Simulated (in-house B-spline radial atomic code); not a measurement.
# Ac²⁵⁺: excited configurations in jj coupling

Wanted: excitation energies of Ac²⁵⁺ as differences of total energies (ΔSCF).

Program: in-house B-spline radial atomic code version 1. Level of theory: Dirac-Hartree-Fock, average of configuration, Fermi nucleus, basis-set limit. These are calculated values, not measurements, unless marked.

### 1 What is computed

| Property | Result |
| --- | --- |
| element | actinium (Z = 89) |
| charge | +25 |
| electrons | 64 |
| configuration | 1s2 2s2 2p6 3s2 3p6 3d10 4s2 4p6 4d10 4f14 5s2 5p-2 |
| Hamiltonian | Dirac-Coulomb |
| nucleus | Fermi, rms radius 5.670 fm |

In configurations, a minus sign after the shell means j = l − 1/2 and a plus sign j = l + 1/2; the count of electrons follows.

Settings, as recorded:

```ini
Z = 89
electrons = 64.0
configuration = 1s2 2s2 2p6 3s2 3p6 3d10 4s2 4p6 4d10 4f14 5s2 5p-2
hamiltonian = dirac
method = hf
spin_polarised = False
nucleus = fermi
rms_radius = 5.669742287528599
mass_number = 227
atomic_mass = 227.027750594
speed_of_light = 137.035999084
```

The reference is known from an earlier run: -25511.672310 hartree in all. Up to eight levels, counted from the top:

```csv
orbital,occupation,energy (eV),<r> (bohr)
4p1/2,2,-1751.27,0.3345
4p3/2,4,-1551.29,0.3682
4d3/2,4,-1302.67,0.3653
4d5/2,6,-1264.60,0.3752
4f5/2,6,-938.30,0.3635
4f7/2,8,-928.43,0.3681
5s1/2,2,-828.86,0.6663
5p1/2,2,-767.45,0.6846
```

### 2 Configuration 1s2 2s2 2p6 3s2 3p6 3d10 4s2 4p6 4d-3 4d+6 4f14 5s2 5p-2 8p+1

Changes to the settings of step 1:

```diff
@@ -2,3 +2,3 @@
 electrons = 64.0
-configuration = 1s2 2s2 2p6 3s2 3p6 3d10 4s2 4p6 4d10 4f14 5s2 5p-2
+configuration = 1s2 2s2 2p6 3s2 3p6 3d10 4s2 4p6 4d-3 4d+6 4f14 5s2 5p-2 8p+1
 hamiltonian = dirac
```

Results of the run (chosen fields of its result record, rounded):

```text
status: converged
scf [iteration, energy, orbital gradient]:
  - [1, -25277.3428997, 5.23]
  - [2, -25434.0278581, 2.42]
  - [3, -25467.9160802, 0.769]
  - [4, -25471.2736412, 0.228]
  - [5, -25471.5278521, 0.0947]
  - [6, -25471.5892069, 0.0042]
  - [7, -25471.5892338, 0.000333]
  - [8, -25471.5892342, 3.31e-05]
  - [9, -25471.5892343, 6.74e-07]
energy [hartree]: {"total": -25471.5892342, "kinetic": 30678.2442874, "nuclear": -63678.3212757, "coulomb": 7939.5412744, "exact_exchange": -411.053520333}
breit [hartree]: {"gaunt": 36.97988, "retardation": -3.893896, "frequency_dependence": -0.8434369}
qed [hartree]: {"self_energy": 29.40261, "uehling": -6.982162, "wichmann_kroll": 0.3573802}
recoil [hartree]: 0.03579472
total_with_corrections [hartree]: -25416.5330604
orbitals [hartree, bohr; first row names the columns]:
  - ["name", "occ", "eps", "<r>"]
  - ["1s1/2", 2.0, -3977.0347, 0.014332]
  - ["2s1/2", 2.0, -760.88859, 0.059409]
  - ["2p1/2", 2.0, -732.84939, 0.048373]
  - ["2p3/2", 4.0, -613.19356, 0.05815]
  - ["3s1/2", 2.0, -211.04937, 0.15421]
  - ["3p1/2", 2.0, -198.40671, 0.14526]
  - ["3p3/2", 4.0, -170.66688, 0.16282]
  - ["3d3/2", 4.0, -150.55893, 0.14103]
  - ["3d5/2", 6.0, -144.93603, 0.14609]
  - ["4s1/2", 2.0, -71.584701, 0.33468]
  - ["4p1/2", 2.0, -65.768063, 0.33333]
  - ["4p3/2", 4.0, -58.536798, 0.36654]
  - ["4d3/2", 3.0, -49.411961, 0.36296]
  - ["4d5/2", 6.0, -48.019698, 0.37281]
  - ["4f5/2", 6.0, -35.939745, 0.35949]
  - ["4f7/2", 8.0, -35.695346, 0.36392]
  - ["5s1/2", 2.0, -31.47938, 0.65887]
  - ["5p1/2", 2.0, -29.186214, 0.67623]
  - ["8p3/2", 1.0, -7.6111205, 2.5393]
sum_r [bohr^k]: {"-1": 715.5974, "1": 19.5734, "2": 14.32066}
energy_minus_base [hartree]: 40.0830754
energy_minus_base_with_corrections [hartree]: 40.0376503
```

Wall time 1.7 s (1 thread, shared host).

energy_minus_base is the energy less that of the reference run.

### 3 1s2 2s2 2p6 3s2 3p6 3d10 4s2 4p6 4d-3 4d+6 4f14 5s2 5p+2 5d+1

Changes to the settings of step 2:

```diff
@@ -2,3 +2,3 @@
 electrons = 64.0
-configuration = 1s2 2s2 2p6 3s2 3p6 3d10 4s2 4p6 4d-3 4d+6 4f14 5s2 5p-2 8p+1
+configuration = 1s2 2s2 2p6 3s2 3p6 3d10 4s2 4p6 4d-3 4d+6 4f14 5s2 5p+2 5d+1
 hamiltonian = dirac
```

From the record:

```text
status: converged
scf [iteration, energy, orbital gradient]:
  - [1, -25289.5557548, 5.68]
  - [2, -25442.7250508, 2.67]
  - [3, -25478.5945622, 0.835]
  - [4, -25482.0448301, 0.241]
  - [5, -25482.2918695, 0.102]
  - [6, -25482.3550122, 0.00367]
  - [7, -25482.3550522, 0.000248]
  - [8, -25482.3550523, 2.52e-05]
  - [9, -25482.3550523, 5.17e-07]
energy [hartree]: {"total": -25482.3550523, "kinetic": 30677.0050799, "nuclear": -63731.4107448, "coulomb": 7982.71975202, "exact_exchange": -410.669139386}
breit [hartree]: {"gaunt": 36.94893, "retardation": -3.895858, "frequency_dependence": -0.8509136}
qed [hartree]: {"self_energy": 29.40119, "uehling": -6.97937, "wichmann_kroll": 0.3572187}
recoil [hartree]: 0.0358503
total_with_corrections [hartree]: -25427.3380095
orbitals [hartree, bohr; first row names the columns]:
  - ["name", "occ", "eps", "<r>"]
  - ["1s1/2", 2.0, -3976.3655, 0.014332]
  - ["2s1/2", 2.0, -760.13842, 0.059408]
  - ["2p1/2", 2.0, -732.05191, 0.048376]
  - ["2p3/2", 4.0, -612.46439, 0.058149]
  - ["3s1/2", 2.0, -210.327, 0.15422]
  - ["3p1/2", 2.0, -197.62788, 0.14532]
  - ["3p3/2", 4.0, -169.96707, 0.16281]
  - ["3d3/2", 4.0, -149.81279, 0.14105]
  - ["3d5/2", 6.0, -144.21985, 0.14609]
  - ["4s1/2", 2.0, -70.913234, 0.33465]
  - ["4p1/2", 2.0, -64.999824, 0.33406]
  - ["4p3/2", 4.0, -57.904624, 0.36645]
  - ["4d3/2", 3.0, -48.705396, 0.36286]
  - ["4d5/2", 6.0, -47.375047, 0.37303]
  - ["4f5/2", 6.0, -35.245047, 0.35962]
  - ["4f7/2", 8.0, -35.031782, 0.36457]
  - ["5s1/2", 2.0, -30.875979, 0.66214]
  - ["5p3/2", 2.0, -26.578228, 0.73034]
  - ["5d5/2", 1.0, -22.542968, 0.78514]
sum_r [bohr^k]: {"-1": 716.1939, "1": 17.94225, "2": 8.018637}
energy_minus_base [hartree]: 29.3172574
energy_minus_base_with_corrections [hartree]: 29.2327011
```

Wall time 1.5 s (1 thread, shared host).

### 4 Run with 1s2 2s2 2p6 3s2 3p6 3d10 4s2 4p6 4d-4 4d+5 4f14 5s2 5p+3

Changes to the settings of step 3:

```diff
@@ -2,3 +2,3 @@
 electrons = 64.0
-configuration = 1s2 2s2 2p6 3s2 3p6 3d10 4s2 4p6 4d-3 4d+6 4f14 5s2 5p+2 5d+1
+configuration = 1s2 2s2 2p6 3s2 3p6 3d10 4s2 4p6 4d-4 4d+5 4f14 5s2 5p+3
 hamiltonian = dirac
```

From the record:

```text
status: converged
scf [iteration, energy, orbital gradient]:
  - [1, -25295.5291713, 5.98]
  - [2, -25449.4906822, 2.75]
  - [3, -25483.9500949, 0.863]
  - [4, -25487.3165364, 0.251]
  - [5, -25487.5672036, 0.106]
  - [6, -25487.6284588, 0.00356]
  - [7, -25487.6284942, 0.000269]
  - [8, -25487.6284943, 2.76e-05]
  - [9, -25487.6284943, 7.02e-07]
energy [hartree]: {"total": -25487.6284943, "kinetic": 30686.1549589, "nuclear": -63752.2565699, "coulomb": 7990.21958239, "exact_exchange": -411.746465804}
breit [hartree]: {"gaunt": 36.98966, "retardation": -3.899204, "frequency_dependence": -0.8525983}
qed [hartree]: {"self_energy": 29.40141, "uehling": -6.979247, "wichmann_kroll": 0.3572158}
recoil [hartree]: 0.03586523
total_with_corrections [hartree]: -25432.5753911
orbitals [hartree, bohr; first row names the columns]:
  - ["name", "occ", "eps", "<r>"]
  - ["1s1/2", 2.0, -3976.1473, 0.014332]
  - ["2s1/2", 2.0, -759.99235, 0.05941]
  - ["2p1/2", 2.0, -731.94328, 0.048381]
  - ["2p3/2", 4.0, -612.28632, 0.058149]
  - ["3s1/2", 2.0, -210.21914, 0.15422]
  - ["3p1/2", 2.0, -197.53246, 0.14533]
  - ["3p3/2", 4.0, -169.8554, 0.16278]
  - ["3d3/2", 4.0, -149.7743, 0.14088]
  - ["3d5/2", 6.0, -144.05808, 0.14628]
  - ["4s1/2", 2.0, -70.832945, 0.33466]
  - ["4p1/2", 2.0, -65.114655, 0.33409]
  - ["4p3/2", 4.0, -57.738749, 0.36658]
  - ["4d3/2", 4.0, -48.645868, 0.36313]
  - ["4d5/2", 5.0, -47.263778, 0.37317]
  - ["4f5/2", 6.0, -35.276877, 0.35984]
  - ["4f7/2", 8.0, -34.853525, 0.36486]
  - ["5s1/2", 2.0, -30.902632, 0.66279]
  - ["5p3/2", 3.0, -26.475486, 0.7311]
sum_r [bohr^k]: {"-1": 716.4281, "1": 17.88721, "2": 7.925277}
energy_minus_base [hartree]: 24.0438154
energy_minus_base_with_corrections [hartree]: 23.9953196
```

It took 1.3 s on 1 thread, shared host.

### 5 1s2 2s2 2p6 3s2 3p6 3d10 4s2 4p6 4d10 4f14 5s2 5p+1 7s1

Changes to the settings of step 4:

```diff
@@ -2,3 +2,3 @@
 electrons = 64.0
-configuration = 1s2 2s2 2p6 3s2 3p6 3d10 4s2 4p6 4d-4 4d+5 4f14 5s2 5p+3
+configuration = 1s2 2s2 2p6 3s2 3p6 3d10 4s2 4p6 4d10 4f14 5s2 5p+1 7s1
 hamiltonian = dirac
```

From the record:

```text
status: converged
scf [iteration, energy, orbital gradient]:
  - [1, -25301.7591744, 5.46]
  - [2, -25453.9397113, 2.62]
  - [3, -25489.3509893, 0.822]
  - [4, -25492.7234506, 0.238]
  - [5, -25492.9576013, 0.0997]
  - [6, -25493.0200237, 0.0035]
  - [7, -25493.020049, 4.92e-05]
  - [8, -25493.0200491, 8.65e-06]
  - [9, -25493.0200491, 2.26e-07]
energy [hartree]: {"total": -25493.0200491, "kinetic": 30690.2301695, "nuclear": -63763.5814299, "coulomb": 7994.51791499, "exact_exchange": -414.186703693}
breit [hartree]: {"gaunt": 36.97654, "retardation": -3.895907, "frequency_dependence": -0.8470041}
qed [hartree]: {"self_energy": 29.39957, "uehling": -6.980552, "wichmann_kroll": 0.3572718}
recoil [hartree]: 0.0358258
total_with_corrections [hartree]: -25437.9743056
orbitals [hartree, bohr; first row names the columns]:
  - ["name", "occ", "eps", "<r>"]
  - ["1s1/2", 2.0, -3976.0025, 0.014332]
  - ["2s1/2", 2.0, -759.77051, 0.05941]
  - ["2p1/2", 2.0, -731.71837, 0.04838]
  - ["2p3/2", 4.0, -612.06781, 0.058153]
  - ["3s1/2", 2.0, -210.06636, 0.15425]
  - ["3p1/2", 2.0, -197.37335, 0.14536]
  - ["3p3/2", 4.0, -169.69745, 0.16287]
  - ["3d3/2", 4.0, -149.59657, 0.14093]
  - ["3d5/2", 6.0, -143.9247, 0.14616]
  - ["4s1/2", 2.0, -70.875853, 0.33537]
  - ["4p1/2", 2.0, -65.122802, 0.33483]
  - ["4p3/2", 4.0, -57.863238, 0.36757]
  - ["4d3/2", 4.0, -48.680661, 0.3644]
  - ["4d5/2", 6.0, -47.312821, 0.37459]
  - ["4f5/2", 6.0, -35.301871, 0.362]
  - ["4f7/2", 8.0, -34.957738, 0.36697]
  - ["5s1/2", 2.0, -30.976462, 0.66288]
  - ["5p3/2", 1.0, -26.744062, 0.73159]
  - ["7s1/2", 1.0, -11.611293, 1.6948]
sum_r [bohr^k]: {"-1": 716.5554, "1": 18.54389, "2": 10.12713}
energy_minus_base [hartree]: 18.6522606
energy_minus_base_with_corrections [hartree]: 18.5964051
```

Wall time 1.5 s (1 thread, shared host).

### 6 The excitation energies

| net move | configuration | energy above the reference (eV) | with Breit, QED, recoil (eV) | largest <r> (bohr) |
| --- | --- | --- | --- | --- |
| 2×5p1/2 → 5p3/2, 7s | 1s2 2s2 2p6 3s2 3p6 3d10 4s2 4p6 4d10 4f14 5s2 5p+1 7s1 | 507.55 | 506.03 | 1.69 |
| 4d5/2, 2×5p1/2 → 3×5p3/2 | 1s2 2s2 2p6 3s2 3p6 3d10 4s2 4p6 4d-4 4d+5 4f14 5s2 5p+3 | 654.27 | 652.95 | 0.731 |
| 4d3/2, 2×5p1/2 → 5d5/2, 2×5p3/2 | 1s2 2s2 2p6 3s2 3p6 3d10 4s2 4p6 4d-3 4d+6 4f14 5s2 5p+2 5d+1 | 797.76 | 795.46 | 0.785 |
| 4d3/2 → 8p3/2 | 1s2 2s2 2p6 3s2 3p6 3d10 4s2 4p6 4d-3 4d+6 4f14 5s2 5p-2 8p+1 | 1090.72 | 1089.48 | 2.54 |

The lowest of them is 2×5p1/2 → 5p3/2, 7s at 507.55 eV and the highest 4d3/2 → 8p3/2 at 1090.72 eV. Koopmans' estimate of the ionisation threshold is 767.45 eV; 2 configurations exceed it by over 2 % and could autoionise. These are averages over configurations, without correlation, not spectroscopic levels.
